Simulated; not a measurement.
# The pair N₂···FH₃Si: a pair, distance and turn

Aim: map the energy of the pair N₂···FH₃Si over two coordinates, and find its wells, ridges and stiffness.

Program: an electronic-structure code. Level of theory: RKS PBE0-D4/def2-SVPD. These are calculated values, not measurements.

## (1) The system as given

7 atoms, charge 0, spin multiplicity 1.

Atoms are counted from 1 here; the program's logs count them from 0.

Bond lengths: N1–N2 1.111 Å, Si3–F4 1.661 Å, Si3–H5 1.497 Å, Si3–H6 1.499 Å, Si3–H7 1.497 Å. Angles: F4–Si3–H5 108.0°, F4–Si3–H6 107.2°, F4–Si3–H7 107.9°, H5–Si3–H6 111.2°, H5–Si3–H7 111.4°, H6–Si3–H7 111.1°.

As a file:

```csv
atom,x (Å),y (Å),z (Å)
N1,0.53330,0.11917,-2.23877
N2,0.16728,-0.16623,-3.24838
Si3,-0.11037,0.05271,1.12564
F4,-0.88695,-1.13397,0.26014
H5,1.36431,-0.17416,1.00045
H6,-0.55828,-0.07376,2.55042
H7,-0.50941,1.37634,0.55050
```

This geometry comes from a loose relaxation at PBE in a small basis, which is not shown.

## (2) The minimum at this level

File input.yaml:

```yaml
crystal:
  periodic: [false, false, false]
  atoms:
    - { symbol: "N", position_ang: [0.533304, 0.119169, -2.238767] }
    - { symbol: "N", position_ang: [0.167283, -0.16623, -3.248378] }
    - { symbol: Si, position_ang: [-0.110367, 0.052712, 1.125639] }
    - { symbol: F, position_ang: [-0.88695, -1.133967, 0.260135] }
    - { symbol: H, position_ang: [1.364314, -0.174164, 1.000448] }
    - { symbol: H, position_ang: [-0.558276, -0.073762, 2.550424] }
    - { symbol: H, position_ang: [-0.509407, 1.376343, 0.550499] }
basis:
  gaussian: { orbitals: def2-SVPD }
hamiltonian:
  xc: pbe0
  dispersion: d4
output:
  forces: true
relax:
  f_tol: 0.003
  max_steps: 120
```

Command:

```sh
$ dft run input.yaml --threads 1 --pin off --max-ram 2560MiB --backend cpu --events-out ev --progress --plain --runs-dir out
```

Log:

```text
Warning: RAYON_NUM_THREADS=1 ignored (pool sized by the plan → 1); use --threads N
The last accepted step is kept in <dir> (removed where the run ends without a failure and the disk answers)
Engine: dft, x86_64-unknown-linux-gnu
Functional definition: PBE0
  parameter a = 0.25
  parameter kappa = 0.804
  parameter beta = 0.06672455060314922
  exchange = (1 - a)*pbe_x(kappa = kappa, mu = beta*pi^2/3) + a*exact_x
  correlation = pbe_c(beta = beta)
972 factors; their error is unknown
mean field evaluation 1: about -13606.9607 eV, gradient 3.3e1 eV
mean field evaluation 2: about -13604.8617 eV, gradient 5.0e1 eV
mean field evaluation 4: about -13608.7415 eV, gradient 7.6e-1 eV
mean field evaluation 8: about -13608.8308 eV, gradient 1.9e-2 eV
mean field -13608.83084250 eV, -500.1153090651 hartree, gradient 2.0e-5 eV, S^2 0.000000; 0 other end points of the search recorded, 0 dependent functions left out
the calculation of the forces begins
reference -13608.83087590 eV, -500.1153102924 hartree; 20, 20 occupied and 91, 91 virtual orbitals, 972 factors
relax step   1: F+E_penalty+E_count = -13608.90353171 eV  Δ(F+E_penalty+E_count) = +0.000e0 eV  max|allowed force component| = 1.936e0 eV/Å  Δτ_max = 0.0000 Å  (24 SCF iters, accepted)
these checks for a lower state are left out or cut short: starts, cluster_reference, orbital_swaps, neighbouring_geometries, increment
972 factors; their error is unknown
mean field evaluation 16: about -13608.7634 eV, gradient 2.0e-1 eV
mean field -13608.85268876 eV, -500.1161119002 hartree, gradient 2.3e-5 eV, S^2 0.000000; 0 other end points of the search recorded, 0 dependent functions left out
the calculation of the forces begins
reference -13608.85272243 eV, -500.1161131377 hartree; 20, 20 occupied and 91, 91 virtual orbitals, 972 factors
relax step   2: F+E_penalty+E_count = -13608.92499543 eV  Δ(F+E_penalty+E_count) = -2.146e-2 eV  max|allowed force component| = 3.280e-1 eV/Å  Δτ_max = 0.0582 Å  (28 SCF iters, accepted)
these checks for a lower state are left out or cut short: starts, cluster_reference, orbital_swaps, neighbouring_geometries, increment
972 factors; their error is unknown
mean field -13608.85427332 eV, -500.1161701319 hartree, gradient 1.1e-5 eV, S^2 0.000000; 0 other end points of the search recorded, 0 dependent functions left out
the calculation of the forces begins
reference -13608.85430694 eV, -500.1161713671 hartree; 20, 20 occupied and 91, 91 virtual orbitals, 972 factors
relax step   3: F+E_penalty+E_count = -13608.92599403 eV  Δ(F+E_penalty+E_count) = -9.986e-4 eV  max|allowed force component| = 3.801e-1 eV/Å  Δτ_max = 0.0728 Å  (28 SCF iters, accepted)
these checks for a lower state are left out or cut short: starts, cluster_reference, orbital_swaps, neighbouring_geometries, increment
972 factors; their error is unknown
mean field evaluation 32: about -13608.8548 eV, gradient 9.9e-5 eV
mean field -13608.85481538 eV, -500.1161900522 hartree, gradient 2.3e-5 eV, S^2 0.000000; 0 other end points of the search recorded, 0 dependent functions left out
the calculation of the forces begins
reference -13608.85484906 eV, -500.1161912898 hartree; 20, 20 occupied and 91, 91 virtual orbitals, 972 factors
relax step   4: F+E_penalty+E_count = -13608.92704286 eV  Δ(F+E_penalty+E_count) = -1.049e-3 eV  max|allowed force component| = 2.338e-1 eV/Å  Δτ_max = 0.0439 Å  (28 SCF iters, accepted)
these checks for a lower state are left out or cut short: starts, cluster_reference, orbital_swaps, neighbouring_geometries, increment
972 factors; their error is unknown
mean field -13608.85542786 eV, -500.1162125605 hartree, gradient 1.5e-5 eV, S^2 0.000000; 0 other end points of the search recorded, 0 dependent functions left out
the calculation of the forces begins
reference -13608.85546164 eV, -500.1162138017 hartree; 20, 20 occupied and 91, 91 virtual orbitals, 972 factors
relax step   5: F+E_penalty+E_count = -13608.92759258 eV  Δ(F+E_penalty+E_count) = -5.497e-4 eV  max|allowed force component| = 9.576e-3 eV/Å  Δτ_max = 0.0322 Å  (28 SCF iters, accepted)
these checks for a lower state are left out or cut short: starts, cluster_reference, orbital_swaps, neighbouring_geometries, increment
972 factors; their error is unknown
mean field -13608.85548893 eV, -500.1162148048 hartree, gradient 1.1e-5 eV, S^2 0.000000; 0 other end points of the search recorded, 0 dependent functions left out
the calculation of the forces begins
reference -13608.85552273 eV, -500.1162160469 hartree; 20, 20 occupied and 91, 91 virtual orbitals, 972 factors
relax step   6: F+E_penalty+E_count = -13608.92772122 eV  Δ(F+E_penalty+E_count) = -1.286e-4 eV  max|allowed force component| = 1.977e-3 eV/Å  Δτ_max = 0.0209 Å  (29 SCF iters, accepted)
these checks for a lower state are left out or cut short: starts, cluster_reference, orbital_swaps, neighbouring_geometries, increment
972 factors; their error is unknown
mean field -13608.84035748 eV, -500.1156587342 hartree, gradient 1.3e-5 eV, S^2 0.000000; 0 other end points of the search recorded, 0 dependent functions left out
the calculation of the forces begins
reference -13608.84039130 eV, -500.1156599770 hartree; 20, 20 occupied and 91, 91 virtual orbitals, 972 factors
relax step   7: F+E_penalty+E_count = -13608.91251851 eV  Δ(F+E_penalty+E_count) = +1.520e-2 eV  max|allowed force component| = 2.071e0 eV/Å  Δτ_max = 0.1092 Å  (32 SCF iters, rejected (line search))
these checks for a lower state are left out or cut short: starts, cluster_reference, orbital_swaps, neighbouring_geometries, increment
972 factors; their error is unknown
mean field evaluation 64: about -13608.8550 eV, gradient 2.6e-5 eV
mean field -13608.85495808 eV, -500.1161952961 hartree, gradient 2.6e-5 eV, S^2 0.000000; 0 other end points of the search recorded, 0 dependent functions left out
the calculation of the forces begins
reference -13608.85499193 eV, -500.1161965403 hartree; 20, 20 occupied and 91, 91 virtual orbitals, 972 factors
relax step   8: F+E_penalty+E_count = -13608.92710416 eV  Δ(F+E_penalty+E_count) = +6.171e-4 eV  max|allowed force component| = 4.730e-1 eV/Å  Δτ_max = 0.0534 Å  (27 SCF iters, rejected (line search))
these checks for a lower state are left out or cut short: starts, cluster_reference, orbital_swaps, neighbouring_geometries, increment
972 factors; their error is unknown
mean field -13608.85560406 eV, -500.1162190354 hartree, gradient 1.5e-5 eV, S^2 0.000000; 0 other end points of the search recorded, 0 dependent functions left out
the calculation of the forces begins
reference -13608.85563789 eV, -500.1162202789 hartree; 20, 20 occupied and 91, 91 virtual orbitals, 972 factors
relax step   9: F+E_penalty+E_count = -13608.92778013 eV  Δ(F+E_penalty+E_count) = -5.890e-5 eV  max|allowed force component| = 1.092e-1 eV/Å  Δτ_max = 0.0261 Å  (28 SCF iters, accepted)
these checks for a lower state are left out or cut short: starts, cluster_reference, orbital_swaps, neighbouring_geometries, increment
972 factors; their error is unknown
mean field -13608.85571391 eV, -500.1162230723 hartree, gradient 1.1e-5 eV, S^2 0.000000; 0 other end points of the search recorded, 0 dependent functions left out
the calculation of the forces begins
reference -13608.85574774 eV, -500.1162243158 hartree; 20, 20 occupied and 91, 91 virtual orbitals, 972 factors
relax step  10: F+E_penalty+E_count = -13608.92783388 eV  Δ(F+E_penalty+E_count) = -5.375e-5 eV  max|allowed force component| = 6.680e-2 eV/Å  Δτ_max = 0.0096 Å  (29 SCF iters, accepted)
these checks for a lower state are left out or cut short: starts, cluster_reference, orbital_swaps, neighbouring_geometries, increment
972 factors; their error is unknown
mean field -13608.85578464 eV, -500.1162256717 hartree, gradient 1.1e-5 eV, S^2 0.000000; 0 other end points of the search recorded, 0 dependent functions left out
the calculation of the forces begins
reference -13608.85581850 eV, -500.1162269160 hartree; 20, 20 occupied and 91, 91 virtual orbitals, 972 factors
relax step  11: F+E_penalty+E_count = -13608.92790195 eV  Δ(F+E_penalty+E_count) = -6.807e-5 eV  max|allowed force component| = 6.716e-3 eV/Å  Δτ_max = 0.0192 Å  (29 SCF iters, accepted)
these checks for a lower state are left out or cut short: starts, cluster_reference, orbital_swaps, neighbouring_geometries, increment
972 factors; their error is unknown
mean field -13608.85577588 eV, -500.1162253499 hartree, gradient 1.1e-5 eV, S^2 0.000000; 0 other end points of the search recorded, 0 dependent functions left out
the calculation of the forces begins
reference -13608.85580973 eV, -500.1162265938 hartree; 20, 20 occupied and 91, 91 virtual orbitals, 972 factors
relax step  12: F+E_penalty+E_count = -13608.92792427 eV  Δ(F+E_penalty+E_count) = -2.232e-5 eV  max|allowed force component| = 1.429e-2 eV/Å  Δτ_max = 0.0150 Å  (29 SCF iters, accepted)
these checks for a lower state are left out or cut short: starts, cluster_reference, orbital_swaps, neighbouring_geometries, increment
972 factors; their error is unknown
mean field evaluation 96: about -13608.8558 eV, gradient 3.7e-5 eV
mean field -13608.85576885 eV, -500.1162250915 hartree, gradient 1.1e-5 eV, S^2 0.000000; 0 other end points of the search recorded, 0 dependent functions left out
the calculation of the forces begins
reference -13608.85580270 eV, -500.1162263354 hartree; 20, 20 occupied and 91, 91 virtual orbitals, 972 factors
relax step  13: F+E_penalty+E_count = -13608.92792277 eV  Δ(F+E_penalty+E_count) = +1.500e-6 eV  max|allowed force component| = 6.321e-2 eV/Å  Δτ_max = 0.0163 Å  (29 SCF iters, rejected (line search))
these checks for a lower state are left out or cut short: starts, cluster_reference, orbital_swaps, neighbouring_geometries, increment
972 factors; their error is unknown
mean field -13608.85580691 eV, -500.1162264901 hartree, gradient 2.0e-5 eV, S^2 0.000000; 0 other end points of the search recorded, 0 dependent functions left out
the calculation of the forces begins
reference -13608.85584076 eV, -500.1162277340 hartree; 20, 20 occupied and 91, 91 virtual orbitals, 972 factors
relax step  14: F+E_penalty+E_count = -13608.92793438 eV  Δ(F+E_penalty+E_count) = -1.012e-5 eV  max|allowed force component| = 2.310e-2 eV/Å  Δτ_max = 0.0079 Å  (28 SCF iters, accepted)
these checks for a lower state are left out or cut short: starts, cluster_reference, orbital_swaps, neighbouring_geometries, increment
972 factors; their error is unknown
mean field -13608.85581490 eV, -500.1162267839 hartree, gradient 1.2e-5 eV, S^2 0.000000; 0 other end points of the search recorded, 0 dependent functions left out
the calculation of the forces begins
reference -13608.85584876 eV, -500.1162280280 hartree; 20, 20 occupied and 91, 91 virtual orbitals, 972 factors
relax step  15: F+E_penalty+E_count = -13608.92793711 eV  Δ(F+E_penalty+E_count) = -2.726e-6 eV  max|allowed force component| = 1.290e-2 eV/Å  Δτ_max = 0.0037 Å  (29 SCF iters, accepted)
these checks for a lower state are left out or cut short: starts, cluster_reference, orbital_swaps, neighbouring_geometries, increment
972 factors; their error is unknown
mean field -13608.85581596 eV, -500.1162268228 hartree, gradient 1.6e-5 eV, S^2 0.000000; 0 other end points of the search recorded, 0 dependent functions left out
the calculation of the forces begins
reference -13608.85584981 eV, -500.1162280669 hartree; 20, 20 occupied and 91, 91 virtual orbitals, 972 factors
relax step  16: F+E_penalty+E_count = -13608.92793827 eV  Δ(F+E_penalty+E_count) = -1.158e-6 eV  max|allowed force component| = 1.746e-3 eV/Å  Δτ_max = 0.0026 Å  (29 SCF iters, accepted)
972 factors; their error is unknown
mean field evaluation 128: about -13608.7679 eV, gradient 9.1e-2 eV
mean field -13608.85581596 eV, -500.1162268228 hartree, gradient 1.6e-5 eV, S^2 0.000000; 1 other end points of the search recorded, 0 dependent functions left out
the calculation of the forces begins
reference -13608.85584981 eV, -500.1162280669 hartree; 20, 20 occupied and 91, 91 virtual orbitals, 972 factors
Total energy: -13608.92797212 eV, -500.1188785127 hartree
Atom 0 at     0.448077     0.128345    -2.240870 Å, force    -0.000002     0.000134     0.000695 eV/Å
Atom 1 at     0.322223    -0.211299    -3.276827 Å, force    -0.000033    -0.000200    -0.000626 eV/Å
Atom 2 at    -0.124284     0.057599     1.129618 Å, force     0.000141    -0.001746    -0.000580 eV/Å
Atom 3 at    -0.946355    -1.091783     0.292498 Å, force     0.000737     0.001619     0.000856 eV/Å
Atom 4 at     1.328979    -0.166515     0.909032 Å, force    -0.000264     0.000209    -0.000185 eV/Å
Atom 5 at    -0.478058    -0.104302     2.565809 Å, force    -0.000371     0.000506    -0.000641 eV/Å
Atom 6 at    -0.550680     1.388054     0.620740 Å, force    -0.000208    -0.000522     0.000483 eV/Å
Dipole moment:     0.172480     0.234976     0.141586 e Å
```

It took 29 s on 1 thread of Intel Xeon 6975P-C (Granite Rapids), shared host; peak memory 0.25 GiB.

Step by step: (the energy doesn't fall at every step)

```csv
step,energy from step 1 (eV),largest force component (eV/Å)
1,0.0000,1.9360
2,-0.0215,0.3280
3,-0.0225,0.3801
4,-0.0235,0.2338
5,-0.0241,0.0096
6,-0.0242,0.0020
7,-0.0090,2.0710
8,-0.0236,0.4730
9,-0.0242,0.1092
10,-0.0243,0.0668
11,-0.0244,0.0067
12,-0.0244,0.0143
13,-0.0244,0.0632
14,-0.0244,0.0231
15,-0.0244,0.0129
16,-0.0244,0.0017
```

Distances of close pairs at the start and the end, largest changes first:

```csv
bond,before (Å),after (Å),change (Å)
Si3–F4,1.661,1.642,-0.019
N1–N2,1.111,1.097,-0.014
Si3–H6,1.499,1.488,-0.011
Si3–H7,1.497,1.487,-0.010
Si3–H5,1.497,1.487,-0.010
```

## (3) Reference: SiH3F by itself, as typed

File input.yaml:

```yaml
crystal:
  periodic: [false, false, false]
  atoms:
    - { symbol: Si, position_ang: [-0.124284, 0.057599, 1.129618] }
    - { symbol: F, position_ang: [-0.946355, -1.091783, 0.292498] }
    - { symbol: H, position_ang: [1.328979, -0.166515, 0.909032] }
    - { symbol: H, position_ang: [-0.478058, -0.104302, 2.565809] }
    - { symbol: H, position_ang: [-0.55068, 1.388054, 0.62074] }
basis:
  gaussian: { orbitals: def2-SVPD }
hamiltonian:
  xc: pbe0
  dispersion: d4
output:
  forces: true
```

Command:

```sh
$ dft run input.yaml --threads 1 --pin off --max-ram 2560MiB --backend cpu --events-out ev --progress --plain --runs-dir out
```

Log, cut to the lines that bear on the results:

```text
Warning: RAYON_NUM_THREADS=1 ignored (pool sized by the plan → 1); use --threads N
[...]
Functional definition: PBE0
[...]
622 factors; their error is unknown
[...]
mean field -10634.07140128 eV, -390.7949159647 hartree, gradient 3.7e-5 eV, S^2 0.000000; 0 other end points of the search recorded, 0 dependent functions left out
[...]
reference -10634.07143014 eV, -390.7949170250 hartree; 13, 13 occupied and 58, 58 virtual orbitals, 622 factors
Total energy: -10634.10980663 eV, -390.7963273350 hartree
Atom 0 at    -0.124284     0.057599     1.129618 Å, force    -0.039703    -0.039859     0.053095 eV/Å
Atom 1 at    -0.946355    -1.091783     0.292498 Å, force     0.024293     0.027570    -0.012497 eV/Å
Atom 2 at     1.328979    -0.166515     0.909032 Å, force     0.003649    -0.000799    -0.018270 eV/Å
Atom 3 at    -0.478058    -0.104302     2.565809 Å, force     0.010311     0.012728    -0.004317 eV/Å
Atom 4 at    -0.550680     1.388054     0.620740 Å, force     0.001449     0.000360    -0.018012 eV/Å
Dipole moment:     0.171816     0.239324     0.169334 e Å
```

It took 0.61 s on 1 thread of Intel Xeon 6975P-C (Granite Rapids), shared host; peak memory 0.14 GiB.

## (4) Reference: N₂ by itself, as typed

File input.yaml:

```yaml
crystal:
  periodic: [false, false, false]
  atoms:
    - { symbol: "N", position_ang: [0.448077, 0.128345, -2.24087] }
    - { symbol: "N", position_ang: [0.322223, -0.211299, -3.276827] }
basis:
  gaussian: { orbitals: def2-SVPD }
hamiltonian:
  xc: pbe0
  dispersion: d4
output:
  forces: true
```

Command:

```sh
$ dft run input.yaml --threads 1 --pin off --max-ram 2560MiB --backend cpu --events-out ev --progress --plain --runs-dir out
```

Log, cut to the lines that bear on the results:

```text
Warning: RAYON_NUM_THREADS=1 ignored (pool sized by the plan → 1); use --threads N
[...]
Functional definition: PBE0
[...]
350 factors; their error is unknown
[...]
mean field -2974.73647737 eV, -109.3195491945 hartree, gradient 3.2e-5 eV, S^2 0.000000; 0 other end points of the search recorded, 0 dependent functions left out
[...]
reference -2974.73649113 eV, -109.3195497002 hartree; 7, 7 occupied and 33, 33 virtual orbitals, 350 factors
Total energy: -2974.74448021 eV, -109.3198432936 hartree
Atom 0 at     0.448077     0.128345    -2.240870 Å, force     0.001430     0.003858     0.011768 eV/Å
Atom 1 at     0.322223    -0.211299    -3.276827 Å, force    -0.001430    -0.003858    -0.011768 eV/Å
Dipole moment:    -0.000000    -0.000000    -0.000000 e Å
```

Run time: 0.17 s. Hardware: 1 thread of Intel Xeon 6975P-C (Granite Rapids), shared host; peak memory 0.11 GiB.

## (5) The grid

First coordinate, distance Si3···N1: 15 values from 2.872 to 5.472 Å. Second coordinate, turn of N1, N2 about its own atom N1: 15 values from −180 to 156 °, periodic.

Nothing else is relaxed (both partners rigid). Energies count from the two partners far apart, frozen as in the relaxed pair, each in its own basis (no counterpoise correction). Points are written as (first, second).

Below, 3 of the grid's runs; all are launched alike.

## (6) Grid point (5.216 Å, −108°)

File input.yaml:

```yaml
crystal:
  periodic: [false, false, false]
  atoms:
    - { symbol: "N", position_ang: [0.748785, 0.165514, -4.011662] }
    - { symbol: "N", position_ang: [0.124434, -0.468031, -3.368848] }
    - { symbol: Si, position_ang: [-0.124284, 0.057599, 1.129618] }
    - { symbol: F, position_ang: [-0.946355, -1.091783, 0.292498] }
    - { symbol: H, position_ang: [1.328979, -0.166515, 0.909032] }
    - { symbol: H, position_ang: [-0.478058, -0.104302, 2.565809] }
    - { symbol: H, position_ang: [-0.55068, 1.388054, 0.62074] }
basis:
  gaussian: { orbitals: def2-SVPD }
hamiltonian:
  xc: pbe0
  dispersion: d4
output:
  forces: true
```

Command:

```sh
$ dft run input.yaml --threads 1 --pin off --max-ram 2560MiB --backend cpu --events-out ev --progress --plain --runs-dir out
```

Log, cut to the lines that bear on the results:

```text
Warning: RAYON_NUM_THREADS=1 ignored (pool sized by the plan → 1); use --threads N
[...]
Functional definition: PBE0
[...]
972 factors; their error is unknown
[...]
mean field -13608.81858517 eV, -500.1148586166 hartree, gradient 1.7e-5 eV, S^2 0.000000; 0 other end points of the search recorded, 0 dependent functions left out
[...]
reference -13608.81862011 eV, -500.1148599005 hartree; 20, 20 occupied and 91, 91 virtual orbitals, 972 factors
Total energy: -13608.87369675 eV, -500.1168839298 hartree
Atom 0 at     0.748785     0.165514    -4.011662 Å, force     0.032360     0.034357    -0.024635 eV/Å
Atom 1 at     0.124434    -0.468031    -3.368848 Å, force    -0.034959    -0.033440     0.046604 eV/Å
Atom 2 at    -0.124284     0.057599     1.129618 Å, force    -0.051908    -0.059731     0.025157 eV/Å
Atom 3 at    -0.946355    -1.091783     0.292498 Å, force     0.033910     0.040252    -0.006648 eV/Å
Atom 4 at     1.328979    -0.166515     0.909032 Å, force     0.006671     0.000531    -0.019327 eV/Å
Atom 5 at    -0.478058    -0.104302     2.565809 Å, force     0.011519     0.014648    -0.001752 eV/Å
Atom 6 at    -0.550680     1.388054     0.620740 Å, force     0.002408     0.003384    -0.019399 eV/Å
Dipole moment:     0.165275     0.230949     0.166723 e Å
```

Wall time 2.2 s (1 thread of Intel Xeon 6975P-C (Granite Rapids), shared host); peak memory 0.21 GiB.

Energy on the map's scale: −0.45 kcal/mol.

(Continued in part 2 of 2.)
